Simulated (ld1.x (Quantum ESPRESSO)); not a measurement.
# Pseudopotential generation for indium: PAW, LDA (PW92)

Task: generate the file, and judge it by its errors in other configurations, its logarithmic derivatives, its ghosts and its cutoff.

The numbers are computed with ld1.x (Quantum ESPRESSO) 7.5 (LDA (PW92), scalar-relativistic, spin-unpolarised reference atom).

## Step 1: The design

The settings as typed:

```json
{
  "element": "indium (In, Z = 49)",
  "type": "PAW",
  "frozen core": "[Kr]",
  "valence charge": "13",
  "reference configuration": "4d10 5s2 5p1",
  "partial waves": "5s (bound): rcut 2.00, rcutus 2.45 bohr; 5s channel at 0.65 Ry: rcut 2.00, rcutus 2.45 bohr; 5p (bound): rcut 1.75, rcutus 2.25 bohr; 5p channel at 0.5 Ry: rcut 1.75, rcutus 2.25 bohr; 4d (bound): rcut 0.75, rcutus 1.00 bohr; 4d channel at 0.7 Ry: rcut 0.75, rcutus 1.00 bohr",
  "local potential": "all-electron potential smoothed inside 0.80 bohr (lloc = -1)",
  "core correction": "Bessel-smoothed model core inside 0.85 bohr",
  "augmentation charge": "PSQ, inside the norm-conserving radii"
}
```

An earlier all-electron run gives the scale for the radii.

All-electron outer shells of the reference configuration (LDA (PW92), scalar-relativistic, ld1.x):

```json
{"shell": "4s", "level (eV)": "-119.47", "outermost node (bohr)": "0.41", "outermost maximum (bohr)": "0.77"}
{"shell": "4p", "level (eV)": "-78.05", "outermost node (bohr)": "0.42", "outermost maximum (bohr)": "0.82"}
{"shell": "4d", "level (eV)": "-18.72", "outermost node (bohr)": "0.40", "outermost maximum (bohr)": "0.94"}
{"shell": "5s", "level (eV)": "-8.48", "outermost node (bohr)": "1.02", "outermost maximum (bohr)": "2.13"}
{"shell": "5p", "level (eV)": "-2.70", "outermost node (bohr)": "1.14", "outermost maximum (bohr)": "2.85"}
```

## Step 2: The generation run

Contents of In.in:

```
 &input
   title='In', zed=49., rel=1, dft='PW', iswitch=3,
   config='[Kr] 4d10 5s2 5p1',
   nld=3, rlderiv=2.65, eminld=-3.0, emaxld=5.0, deld=0.02
 /
 &inputp
   pseudotype=3, lpaw=.true., tm=.true., lloc=-1, rcloc=0.80,
   nlcc=.true., new_core_ps=.true., rcore=0.85,
   which_augfun='PSQ', rmatch_augfun_nc=.true.,
   file_pseudopw='In.UPF', file_wfcaegen='ae.wfc', file_wfcncgen='nc.wfc', file_beta='beta', file_chi='chi', file_wfcusgen='us.wfc'
 /
6
5S  1  0   2.00   0.00  2.00  2.45  0.0
5S  1  0   0.00   0.65  2.00  2.45  0.0
5P  2  1   1.00   0.00  1.75  2.25  0.0
5P  2  1   0.00   0.50  1.75  2.25  0.0
4D  3  2  10.00   0.00  0.75  1.00  0.0
4D  3  2   0.00   0.70  0.75  1.00  0.0
 &test
   configts(1)='4d10 5s2 5p1'
 /
```

Launch:

```
$ ld1.x < In.in > In.out
```

Output in In.out (without the banner and most projector matrices):

```text
     Program LD1 v.7.5
     --------------------------- All-electron run ----------------------------

     In
     scalar relativistic calculation

     atomic number is 49.00
     dft =PW   lsd =0 sic =0 latt =0  beta=0.20 tr2=1.0E-14
     Exchange-correlation= PW
                           (   1   4   0   0   0   0   0)
     mesh =1241 r(mesh) = 100.30140 a.u. xmin = -7.00 dx = 0.01250
     1 Ry =  13.60569312 eV, c = 137.03599908

     n l     nl                  e(Ry)          e(Ha)          e(eV)
     1 0     1S 1( 2.00)     -2037.4661     -1018.7331    -27721.1385
     2 0     2S 1( 2.00)      -305.1342      -152.5671     -4151.5617
     2 1     2P 1( 6.00)      -274.0455      -137.0228     -3728.5796
     3 0     3S 1( 2.00)       -57.8624       -28.9312      -787.2575
     3 1     3P 1( 6.00)       -47.6810       -23.8405      -648.7324
     4 0     4S 1( 2.00)        -8.7807        -4.3903      -119.4670
     4 1     4P 1( 6.00)        -5.7367        -2.8684       -78.0519
     3 2     3D 1(10.00)       -31.8253       -15.9126      -433.0051
     4 2     4D 1(10.00)        -1.3757        -0.6879       -18.7175
     5 0     5S 1( 2.00)        -0.6234        -0.3117        -8.4820
     5 1     5P 1( 1.00)        -0.1983        -0.0992        -2.6980

     final scf error:  9.3E-15 reached in  29 iterations

     Etot =  -11752.893633 Ry,   -5876.446817 Ha, -159906.264078 eV

     Ekin =   12247.002602 Ry,    6123.501301 Ha,  166628.959076 eV
     Encl =  -28428.151420 Ry,  -14214.075710 Ha, -386784.704277 eV
     Eh   =    4736.769573 Ry,    2368.384786 Ha,   64447.033201 eV
     Exc  =    -308.514387 Ry,    -154.257194 Ha,   -4197.552077 eV

     normalization and overlap integrals

     s(1S/1S) =  1.000000  <r> =   0.0297  <r2> =    0.0012  r(max) =   0.0192
     s(2S/2S) =  1.000000  <r> =   0.1286  <r2> =    0.0195  r(max) =   0.1090
     s(2P/2P) =  1.000000  <r> =   0.1122  <r2> =    0.0154  r(max) =   0.0870
     s(3S/3S) =  1.000000  <r> =   0.3492  <r2> =    0.1395  r(max) =   0.3153
     s(3P/3P) =  1.000000  <r> =   0.3476  <r2> =    0.1403  r(max) =   0.3075
     s(4S/4S) =  1.000000  <r> =   0.8476  <r2> =    0.8141  r(max) =   0.7658
     s(4P/4P) =  1.000000  <r> =   0.9216  <r2> =    0.9730  r(max) =   0.8152
     s(3D/3D) =  1.000000  <r> =   0.3246  <r2> =    0.1252  r(max) =   0.2581
     s(4D/4D) =  1.000000  <r> =   1.1851  <r2> =    1.6911  r(max) =   0.9354
     s(5S/5S) =  1.000000  <r> =   2.5935  <r2> =    7.7315  r(max) =   2.1344
     s(5P/5P) =  1.000000  <r> =   3.6762  <r2> =   15.9915  r(max) =   2.8453

     ------------------------ End of All-electron run ------------------------

     --------------------- Generating PAW atomic setup --------------------

      Generating local potential from pseudized AE potential:
      Matching radius rcloc =   0.8000

      Local pseudo, rcloc= 0.805 Estimated cut-off energy=    38.15 Ry

      Computing core charge for nlcc:

       r > 0.86 : true rho core
      Core charge pseudized with two Bessel functions
      Integrated core pseudo-charge :  11.40
      Wfc-us  5S rcutus= 2.480  Estimated cut-off energy=     7.59 Ry
      Wfc-us  5S rcutus= 2.480  Estimated cut-off energy=    10.68 Ry
      Wfc-us  5P rcutus= 2.244  Estimated cut-off energy=    14.23 Ry
      Wfc-us  5P rcutus= 2.244  Estimated cut-off energy=    15.12 Ry
      Wfc-us  4D rcutus= 1.008  Estimated cut-off energy=   110.19 Ry
      Wfc-us  4D rcutus= 1.008  Estimated cut-off energy=   114.72 Ry

     Required augmentation: PSQ   radius:    2.450000

     Q pseudized with Bessel functions
     Expected ecutrho=     681.8911 due to l1=  2   l2=  2

     Estimated PAW energy = -400.115455 Ryd

     The PAW screened D coefficients
     3.73174     3.47145     0.00000     0.00000     0.00000     0.00000
     3.47145     3.24979     0.00000     0.00000     0.00000     0.00000
     0.00000     0.00000     0.29919     0.42338     0.00000     0.00000
     0.00000     0.00000     0.42338     0.59938     0.00000     0.00000
     0.00000     0.00000     0.00000     0.00000     1.99116     1.62324
     0.00000     0.00000     0.00000     0.00000     1.62324     1.32902

     The PAW descreened D coefficients (US)
     1.20410     0.82241     0.00000     0.00000     0.00000     0.00000
     0.82241     0.48563     0.00000     0.00000     0.00000     0.00000
     0.00000     0.00000     1.11943     1.45839     0.00000     0.00000
     0.00000     0.00000     1.45839     1.89605     0.00000     0.00000
     0.00000     0.00000     0.00000     0.00000     2.50274     2.01611
     0.00000     0.00000     0.00000     0.00000     2.01611     1.63155

     ------------------- End of pseudopotential generation -------------------

     [... the all-electron block is printed once more ...]


     Computing logarithmic derivative in   2.65634
     Computing logarithmic derivative in   2.65634
     Computing the partial wave expansion
     R is outside the sphere for l=    0 j= 0.00
     R is outside the sphere for l=    0 j= 0.00
     R is outside the sphere for l=    1 j= 0.00
     R is outside the sphere for l=    1 j= 0.00
     R is outside the sphere for l=    2 j= 0.00
     R is outside the sphere for l=    2 j= 0.00

     ---------------------- Testing the pseudopotential ----------------------

     In
     scalar relativistic calculation

     atomic number is 49.00   valence charge is 13.00
     dft = SLA  PW   NOGX NOGC   lsd =0 sic =0 latt =0  beta=0.20 tr2=1.0E-14
     mesh =1241 r(mesh) = 100.30140 xmin = -7.00 dx = 0.01250

     n l     nl             e AE (Ry)        e PS (Ry)    De AE-PS (Ry)
     3 2     4D   1(10.00)       -1.37571       -1.37573        0.00002
     1 0     5S   1( 2.00)       -0.62342       -0.62342        0.00000
     2 1     5P   1( 1.00)       -0.19830       -0.19830        0.00000

     eps = 1.7E-18  iter =  6

     Etot =  -11752.893633 Ry,   -5876.446817 Ha, -159906.264078 eV
     Etotps =  -400.115547 Ry,    -200.057774 Ha,   -5443.849347 eV

     Ekin =     221.613931 Ry,     110.806965 Ha,    3015.211135 eV
     Encl =    -416.499639 Ry,    -208.249819 Ha,   -5666.766274 eV
     Ehrt =     103.284502 Ry,      51.642251 Ha,    1405.257237 eV
     Ecxc =    -308.514341 Ry,    -154.257170 Ha,   -4197.551445 eV
     (Ecc =     -21.783851 Ry,     -10.891926 Ha,    -296.384397 eV)

     ---------------------- End of pseudopotential test ----------------------
```

Run time: 1.9 s. Hardware: 1 thread of Neoverse-V2, shared host. (Generation and the later configuration tests together.)

Partial waves on a coarse radial grid (AE all-electron, PS pseudo):

| r (bohr) | 5p AE | 5p PS | 5s AE | 5s PS |
| --- | --- | --- | --- | --- |
| 0.123 | -0.0176 | 0.0023 | -0.0787 | 0.0720 |
| 0.245 | 0.1399 | 0.0090 | 0.2082 | 0.1425 |
| 0.368 | 0.0502 | 0.0202 | 0.0713 | 0.2119 |
| 0.490 | -0.1034 | 0.0359 | -0.1784 | 0.2782 |
| 0.613 | -0.2022 | 0.0560 | -0.3150 | 0.3419 |
| 0.735 | -0.2236 | 0.0803 | -0.3086 | 0.4012 |
| 0.858 | -0.1860 | 0.1089 | -0.2050 | 0.4565 |
| 0.980 | -0.1144 | 0.1409 | -0.0564 | 0.5064 |
| 1.103 | -0.0268 | 0.1765 | 0.1033 | 0.5515 |
| 1.225 | 0.0630 | 0.2145 | 0.2511 | 0.5906 |
| 1.348 | 0.1495 | 0.2547 | 0.3795 | 0.6243 |
| 1.470 | 0.2274 | 0.2956 | 0.4830 | 0.6520 |
| 1.593 | 0.2965 | 0.3368 | 0.5637 | 0.6740 |
| 1.715 | 0.3554 | 0.3767 | 0.6222 | 0.6900 |
| 1.838 | 0.4054 | 0.4147 | 0.6623 | 0.7006 |
| 1.960 | 0.4462 | 0.4493 | 0.6860 | 0.7055 |
| 2.083 | 0.4794 | 0.4800 | 0.6969 | 0.7051 |
| 2.205 | 0.5053 | 0.5053 | 0.6969 | 0.6995 |
| 2.328 | 0.5252 | 0.5252 | 0.6885 | 0.6890 |
| 2.450 | 0.5395 | 0.5395 | 0.6736 | 0.6736 |
| 2.573 | 0.5492 | 0.5492 | 0.6536 | 0.6536 |
| 2.695 | 0.5546 | 0.5546 | 0.6300 | 0.6300 |
| 2.818 | 0.5566 | 0.5566 | 0.6035 | 0.6035 |
| 2.940 | 0.5555 | 0.5555 | 0.5756 | 0.5756 |
| 3.063 | 0.5518 | 0.5518 | 0.5464 | 0.5464 |
| 3.185 | 0.5459 | 0.5459 | 0.5171 | 0.5171 |

(Part 1 of 2 ends here.)
